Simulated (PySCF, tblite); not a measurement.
# C₅H₅I₂−, a complex of two parts as drawn: infrared bands, NMR shifts and interaction energy, part 3 of 3

tblite 0.8.0 and PySCF 2.14.0. Atoms count from 0, parts from 1. The steps go on from the part before.

### Step 7. Shielding tensors: PBE/def2-SVP

Job settings and geometry (Å):

```
{"job": {"kind": "nmr", "xc": "PBE", "basis": "def2-SVP", "pop": true, "scf": {"conv": 1e-11}, "grid": 3}, "charge": -1, "multiplicity": 1, "parts": [{"atoms": "0-9", "charge": -1, "multiplicity": 1}, {"atoms": "10-11", "charge": 0, "multiplicity": 1}]}
C      1.093538     0.230979    -0.336166
C      0.650282    -1.119091    -0.039855
C     -0.742171    -0.979183     0.346471
C     -1.115036     0.310886     0.161131
C      0.026072     1.062979    -0.262904
H      2.098396     0.482944    -0.634759
H      1.299894    -1.798862     0.500297
H     -1.366114    -1.803628     0.653716
H     -2.104641     0.719937     0.292739
H      0.015723     2.116846    -0.492651
I      0.566832    -2.137411    -2.070779
I      0.593323    -3.692813    -4.764106
```

With the program's defaults for keys left out, this is: GIAO PBE/def2-SVP NMR shielding, scalar relativity only through core potentials, gas phase.

What it wrote:

```text
final grid: 163552 points
cycle   1  E = -770.4981626853  dE = -4.365e+01  |g| = 6.753e+00  |ddm| = 1.427e+01
cycle   2  E = -418.5825091821  dE =  3.519e+02  |g| = 2.016e+01  |ddm| = 2.555e+02
cycle   3  E = -770.4089221071  dE = -3.518e+02  |g| = 4.007e+00  |ddm| = 2.444e+02
cycle   4  E = -662.7451324093  dE =  1.077e+02  |g| = 9.439e+00  |ddm| = 4.766e+01
cycle   5  E = -759.2119019369  dE = -9.647e+01  |g| = 6.287e+00  |ddm| = 2.144e+01
cycle   6  E = -785.8873827310  dE = -2.668e+01  |g| = 2.283e+00  |ddm| = 2.353e+01
cycle   7  E = -787.3933221132  dE = -1.506e+00  |g| = 1.625e+00  |ddm| = 8.801e+00
cycle   8  E = -788.1102422654  dE = -7.169e-01  |g| = 1.226e+00  |ddm| = 4.637e+00
cycle   9  E = -788.5081448837  dE = -3.979e-01  |g| = 5.177e-01  |ddm| = 2.187e+00
cycle  10  E = -788.5590156271  dE = -5.087e-02  |g| = 2.889e-01  |ddm| = 1.022e+00
cycle  11  E = -788.5822932560  dE = -2.328e-02  |g| = 3.957e-02  |ddm| = 4.566e-01
cycle  12  E = -788.5827701798  dE = -4.769e-04  |g| = 1.190e-02  |ddm| = 8.690e-02
cycle  13  E = -788.5828055454  dE = -3.537e-05  |g| = 5.370e-03  |ddm| = 2.524e-02
cycle  14  E = -788.5828130744  dE = -7.529e-06  |g| = 1.923e-03  |ddm| = 8.772e-03
cycle  15  E = -788.5828142306  dE = -1.156e-06  |g| = 2.225e-04  |ddm| = 3.203e-03
cycle  16  E = -788.5828142408  dE = -1.017e-08  |g| = 1.215e-04  |ddm| = 4.238e-04
cycle  17  E = -788.5828142456  dE = -4.803e-09  |g| = 2.655e-05  |ddm| = 2.355e-04
cycle  18  E = -788.5828142457  dE = -1.605e-10  |g| = 1.262e-05  |ddm| = 5.335e-05
cycle  19  E = -788.5828142458  dE = -5.048e-11  |g| = 2.654e-06  |ddm| = 2.477e-05
cycle  20  E = -788.5828142458  dE = -2.274e-12  |g| = 1.759e-06  |ddm| = 5.684e-06
converged SCF energy = -788.5828142458

GIAO shielding tensors (ppm)
atom      isotropic    diamagn.    paramagn.     s11        s22        s33       span
  0 C       63.850     250.112    -186.261    -22.271     48.528    165.294    187.565
  1 C      125.891     251.581    -125.690     87.892    124.717    165.065     77.173
  2 C       63.838     250.086    -186.248    -22.121     48.429    165.207    187.329
  3 C       78.307     248.941    -170.635      0.839     75.088    158.993    158.153
  4 C       78.259     249.035    -170.776      0.661     75.156    158.959    158.298
  5 H       25.757      32.054      -6.297     23.385     24.032     29.854      6.468
  6 H       27.250      30.609      -3.360     22.590     24.257     34.902     12.312
  7 H       25.751      31.926      -6.175     23.382     24.018     29.854      6.472
  8 H       26.004      31.573      -5.568     24.487     25.221     28.305      3.817
  9 H       26.005      31.690      -5.685     24.489     25.217     28.309      3.820
 10 I          nan         nan         nan        nan        nan        nan        nan
 11 I          nan         nan         nan        nan        nan        nan        nan

== part 1 alone, relaxed ==
final grid: 119632 points
cycle   1  E = -192.9408919793  dE =  7.114e-01  |g| = 7.455e-01  |ddm| = 3.814e+00
cycle   2  E = -192.6380120002  dE =  3.029e-01  |g| = 1.312e+00  |ddm| = 3.695e+00
cycle   3  E = -193.1156852819  dE = -4.777e-01  |g| = 4.040e-02  |ddm| = 2.561e+00
cycle   4  E = -193.1160797184  dE = -3.944e-04  |g| = 1.250e-02  |ddm| = 7.945e-02
cycle   5  E = -193.1161173107  dE = -3.759e-05  |g| = 7.699e-04  |ddm| = 1.973e-02
cycle   6  E = -193.1161175071  dE = -1.964e-07  |g| = 1.411e-04  |ddm| = 1.951e-03
cycle   7  E = -193.1161175074  dE = -3.248e-10  |g| = 1.376e-04  |ddm| = 3.340e-04
cycle   8  E = -193.1161175125  dE = -5.077e-09  |g| = 2.078e-05  |ddm| = 1.868e-04
cycle   9  E = -193.1161175126  dE = -1.136e-10  |g| = 4.491e-06  |ddm| = 3.267e-05
cycle  10  E = -193.1161175126  dE = -5.286e-12  |g| = 2.095e-07  |ddm| = 6.047e-06
converged SCF energy = -193.1161175126

GIAO shielding tensors (ppm)
atom      isotropic    diamagn.    paramagn.     s11        s22        s33       span
  0 C      101.095     249.683    -148.588     33.007    105.852    164.425    131.417
  1 C      101.152     249.675    -148.523     33.129    105.865    164.463    131.334
  2 C      101.115     249.682    -148.568     33.043    105.853    164.448    131.404
  3 C      101.111     249.679    -148.568     33.042    105.863    164.427    131.385
  4 C      101.103     249.683    -148.580     33.018    105.872    164.420    131.402
  5 H       26.551      32.619      -6.068     24.624     26.800     28.228      3.603
  6 H       26.552      32.621      -6.068     24.627     26.799     28.232      3.605
  7 H       26.552      32.622      -6.070     24.626     26.801     28.229      3.603
  8 H       26.551      32.618      -6.067     24.625     26.799     28.228      3.604
  9 H       26.550      32.617      -6.068     24.625     26.798     28.226      3.601

== part 2 alone, relaxed ==
final grid: 43920 points
cycle   1  E = -592.9905881074  dE = -5.972e+01  |g| = 4.136e+00  |ddm| = 1.201e+01
cycle   2  E = -593.6187020254  dE = -6.281e-01  |g| = 3.078e+00  |ddm| = 1.037e+01
cycle   3  E = -595.3066417350  dE = -1.688e+00  |g| = 4.981e-01  |ddm| = 4.708e+00
cycle   4  E = -595.3634692348  dE = -5.683e-02  |g| = 2.620e-01  |ddm| = 1.068e+00
cycle   5  E = -595.3874829736  dE = -2.401e-02  |g| = 1.686e-02  |ddm| = 3.331e-01
cycle   6  E = -595.3875716671  dE = -8.869e-05  |g| = 1.056e-03  |ddm| = 3.934e-02
cycle   7  E = -595.3875720184  dE = -3.513e-07  |g| = 1.580e-05  |ddm| = 2.777e-03
cycle   8  E = -595.3875720185  dE = -7.924e-11  |g| = 1.319e-06  |ddm| = 2.938e-05
cycle   9  E = -595.3875720185  dE = -1.251e-12  |g| = 3.103e-08  |ddm| = 2.729e-06
converged SCF energy = -595.3875720185

GIAO shielding tensors (ppm)
atom      isotropic    diamagn.    paramagn.     s11        s22        s33       span
  0 I          nan         nan         nan        nan        nan        nan        nan
  1 I          nan         nan         nan        nan        nan        nan        nan
```

Wall time 3 min (1 thread of Intel Xeon at 2.50GHz, shared host); peak memory 0.77 GiB.

In short: δ C0 128.3, C3 113.9, C1 66.3, H5 5.93, H8 5.68 ppm (means over like atoms).

### Step 8. Comparing the runs: NMR shifts

Shifts (ppm), means over like atoms, with basis size and wall time:

```csv
run,C0,C3,C1,H5,H8,H6,functions,time
PBE0/def2-SVP+pcSseg-1,142.0,124.3,66.5,6.33,6.06,4.46,162,1.8 min
PBE/def2-SVP,128.3,113.9,66.3,5.93,5.68,4.43,147,3 min
```

### Step 9. Comparing the runs

Energies in kcal/mol, with wall time:

```csv
run,counterpoise,BSSE,electrostatic,Pauli,orbital,dispersion,time
PBE0-D3(BJ)/def2-SVPD,-71.13,2.61,-109.2,162.9,-124.9,-2.62,2.9 min
M06-L/def2-SVP,-61.19,2.23,-96.59,143.3,-110.1,–,2.8 min
```

### Step 10. What came out

This closing draws on all 3 parts.

```
                                                                        quantity                                                         value
                                                       binding energy (GFN2-xTB)  -47.25 kcal/mol (rough: tight binding is poor for bare ions)
                                       strongest single infrared mode (GFN2-xTB)                                                      256 cm⁻¹
¹³C shifts against TMS (PBE0/def2-SVP+pcSseg-1, means over atoms taken as alike)                                        142.0, 124.3, 66.5 ppm
 ¹H shifts against TMS (PBE0/def2-SVP+pcSseg-1, means over atoms taken as alike)                                          6.33, 6.06, 4.46 ppm
                                                 largest proton shift on binding                                                 H6, -1.00 ppm
                        interaction energy, counterpoise (PBE0-D3(BJ)/def2-SVPD)                                               -71.13 kcal/mol
                                                             superposition error                                                 2.61 kcal/mol
                                               binding energy (with deformation)                                               -48.55 kcal/mol
                                 ΔG of binding, 298 K, 1 atm (xTB thermal terms)                                                -38.0 kcal/mol
                                                        range of the shift of C0                                            128.3 to 142.0 ppm
                     range of the interaction energy over the runs of this table                                     -71.13 to -61.19 kcal/mol
```

What this shows: New bonds formed on relaxing, so the results belong to the rearranged structure. In the structure that the search hands on, at its xTB geometry, the leading contact, judged by the atoms' radii, is C1···I10 (bond, 2.27 Å). No mode is imaginary at GFN2-xTB; the softest lies at 56 cm⁻¹. C1 stands next to heavy halogen, whose spin-orbit shielding this run leaves out, so the computed shift lies too far downfield, most of all for carbon beside Br or I. At PBE0/def2-SVP+pcSseg-1: The widest tensor belongs to C0, C2: span 217 ppm, with a paramagnetic part of -207 ppm. On binding (GIAO PBE0/pcSseg-1 I:def2-SVP NMR shielding, core potentials from Rb on, gas phase), H6 moves most among the protons, 1.00 ppm upfield. At this geometry C1 and I10 of different parts are bonded (2.27 Å), so this energy is mostly that of cutting a chemical bond between strained fragments, not an intermolecular interaction. With harmonic xTB thermal terms the free energy of binding in the gas phase is about -38.0 kcal/mol; soft modes make that rough. The geometry is that of tight binding, not a minimum at this level, so the binding values are rough. At this geometry C1 and I10 of different parts are bonded (2.27 Å), so this energy is that of a chemical bond rather than of a weak contact. The interaction energy runs from -71.13 (PBE0-D3(BJ)/def2-SVPD) to -61.19 kcal/mol (M06-L/def2-SVP). Some runs hold a dispersion term and some don't. Outside the core-level steps, atoms from Rb on carry core potentials, lighter ones are non-relativistic, and spin-orbit coupling is left out. Spin-orbit coupling is left out, which matters for shieldings and couplings at and beside the heavy atoms.
